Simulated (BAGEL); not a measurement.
**C4H7 (SMILES CC1[CH]C1): UHF/6-31G(d) (density fitting with qzvpp-jkfit, spherical functions)**

Aim: the electronic atomisation energy of C4H7 at UHF/6-31G* (density fitting with qzvpp-jkfit, spherical functions), from 3 runs. 

The results are computed with BAGEL 1.2.2.

### 1 Starting point

C4H7 has 11 atoms, charge 0, and is taken as a doublet. As SMILES, `CC1[CH]C1`. Geometry: relaxed at GFN2-xTB.

Bond lengths: C1–C2 1.513 Å, C2–C3 1.463 Å, C2–C4 1.521 Å, C3–C4 1.462 Å, C1–H5 1.089 Å, C1–H6 1.089 Å, C1–H7 1.087 Å, C2–H8 1.090 Å, C3–H9 1.069 Å, C4–H10 1.086 Å, C4–H11 1.082 Å. Some angles: C1–C2–C3 121.1°, C1–C2–C4 118.7°, C3–C2–C4 58.6°, C2–C3–C4 62.7°, C2–C4–C3 58.7°, C1–C2–H8 112.5°, C3–C2–H8 117.8°, C4–C2–H8 118.3°, C2–C1–H5 110.6°, C2–C1–H6 110.2°.

### 2 A single-point energy at UHF/6-31G(d) (density fitting with qzvpp-jkfit, spherical functions)

input.json reads:

```json
{ "bagel" : [

{
  "title" : "molecule",
  "basis" : "6-31gs.json",
  "df_basis" : "qzvpp-jkfit",
  "angstrom" : true,
  "geometry" : [
    { "atom" : "C", "xyz" : [      -0.781710,       1.129540,      -0.309880 ] },
    { "atom" : "C", "xyz" : [      -0.351880,      -0.197900,       0.274640 ] },
    { "atom" : "C", "xyz" : [       0.940230,      -0.345770,       0.944130 ] },
    { "atom" : "C", "xyz" : [       0.798120,      -0.946270,      -0.381190 ] },
    { "atom" : "H", "xyz" : [      -1.476390,       0.977450,      -1.134180 ] },
    { "atom" : "H", "xyz" : [      -1.276000,       1.731680,       0.450390 ] },
    { "atom" : "H", "xyz" : [       0.082030,       1.678230,      -0.677000 ] },
    { "atom" : "H", "xyz" : [      -1.192300,      -0.776670,       0.657840 ] },
    { "atom" : "H", "xyz" : [       1.218320,      -0.765590,       1.887240 ] },
    { "atom" : "H", "xyz" : [       0.770900,      -2.026520,      -0.486980 ] },
    { "atom" : "H", "xyz" : [       1.268680,      -0.458170,      -1.225020 ] }
  ]
},

{
  "title" : "uhf",
  "nopen" : 1
},

{
  "title" : "print",
  "file" : "orbitals.molden",
  "orbitals" : true
}

]}
```

The basis set 6-31G* is read from a file made from the Basis Set Exchange's data (not shown).

Launch:

```bash
$ BAGEL_NUM_THREADS=1 BAGEL input.json > input.out
```

The program printed:

```text
* using 1 threads per process

  ===============================================================
  ===============================================================

  *** Geometry ***

  { "atom" : "C", "xyz" : [     -1.477218,      2.134521,     -0.585588 ] },
  { "atom" : "C", "xyz" : [     -0.664957,     -0.373977,      0.518994 ] },
  { "atom" : "C", "xyz" : [      1.776777,     -0.653411,      1.784147 ] },
  { "atom" : "C", "xyz" : [      1.508228,     -1.788191,     -0.720345 ] },
  { "atom" : "H", "xyz" : [     -2.789973,      1.847113,     -2.143290 ] },
  { "atom" : "H", "xyz" : [     -2.411291,      3.272401,      0.851114 ] },
  { "atom" : "H", "xyz" : [      0.155014,      3.171395,     -1.279345 ] },
  { "atom" : "H", "xyz" : [     -2.253120,     -1.467694,      1.243137 ] },
  { "atom" : "H", "xyz" : [      2.302291,     -1.446755,      3.566367 ] },
  { "atom" : "H", "xyz" : [      1.456790,     -3.829568,     -0.920259 ] },
  { "atom" : "H", "xyz" : [      2.397458,     -0.865816,     -2.314952 ] },

  Number of auxiliary basis functions:      426

  Since a DF basis is specified, we compute 2- and 3-index integrals:
    o Being stored without compression. Storage requirement is 0.017 GB

  Number of basis functions:       70
  Number of electrons      :       31

    * METHOD: MOLECULE                             0.17

  *** Open-shell HF ***

  === Nuclear Repulsion ===
   116.7269965072

      * DIIS with orbital gradients will be used.

  === UHF iteration (6-31gs.json) ===
      0       -155.32927559          0.03286489           0.05
      1       -155.43374071          0.01181588           0.05
      2       -155.44759833          0.00543540           0.05
      3       -155.45037274          0.00138938           0.05
      4       -155.45101439          0.00039327           0.05
      5       -155.45111017          0.00018952           0.05
      6       -155.45115821          0.00004549           0.05
      7       -155.45116635          0.00002199           0.05
      8       -155.45116957          0.00001043           0.05
      9       -155.45117038          0.00000411           0.05
     10       -155.45117055          0.00000155           0.05
     11       -155.45117057          0.00000060           0.05
     12       -155.45117057          0.00000026           0.05
     13       -155.45117057          0.00000012           0.05
     14       -155.45117057          0.00000007           0.05
     15       -155.45117057          0.00000004           0.05
     16       -155.45117057          0.00000002           0.05
     17       -155.45117057          0.00000001           0.05
     18       -155.45117057          0.00000001           0.05
    * SCF iteration converged.

    * S^2 (UHF) is 0.7604

    * Permanent dipole moment:
           (    0.135297,     0.146553,    -0.006738) a.u.

    * METHOD: UHF                                  1.01

    * METHOD: PRINT                                0.01

  ===============================================================
```

Run time: 1.3 s. Hardware: 1 thread of Arm Neoverse V1, shared host.

### 3 The C atom

input.json reads:

```json
{ "bagel" : [

{
  "title" : "molecule",
  "basis" : "6-31gs.json",
  "df_basis" : "qzvpp-jkfit",
  "angstrom" : true,
  "geometry" : [
    { "atom" : "C", "xyz" : [    0.000000,    0.000000,    0.000000 ] }
  ]
},
{
  "title" : "uhf",
  "nopen" : 2
},
{
  "title" : "print",
  "file" : "orbitals.molden",
  "orbitals" : true
}

]}
```

The basis set 6-31G* is read from a file made from the Basis Set Exchange's data (not shown).

Run the same way, it converges to -37.68057 Eh (log not shown).

### 4 The H atom, same level

input.json reads:

```json
{ "bagel": [

{
  "title": "molecule",
  "basis": "6-31gs.json",
  "df_basis": "qzvpp-jkfit",
  "angstrom": "true",
  "geometry": [
    { "atom": "H", "xyz": [       0.000000,       0.000000,       0.000000 ] }
  ]
},

{
  "title": "uhf",
  "nopen": 1
},

{
  "title": "print",
  "file": "orbitals.molden",
  "orbitals": "true"
}

]}
```

The basis set 6-31G* is read from a file made from the Basis Set Exchange's data (not shown).

Run the same way, it converges to -0.49823 Eh (log not shown).

### 5 Summary of results

At UHF/6-31G* (density fitting with qzvpp-jkfit, spherical functions):

| quantity | value |
| --- | --- |
| molecule: total energy | -155.45117 Eh |
| molecule: dipole moment | 0.51 D |
| molecule: ⟨S²⟩ | 0.760 |
| C atom: total energy | -37.68057 Eh |
| C atom: dipole moment | 0.00 D |
| C atom: ⟨S²⟩ | 2.005 |
| H atom: total energy | -0.49823 Eh |
| H atom: dipole moment | 0.00 D |
| H atom: ⟨S²⟩ | 0.750 |
| electronic atomisation energy | 33.776 eV |

Taking the molecule apart into free atoms costs 33.78 eV (779 kcal/mol), before zero-point energy and without spin-orbit coupling. Hartree–Fock lacks the correlation of the bonding pairs, which as a rule makes this value much too low; in minimal bases other errors can mask that.
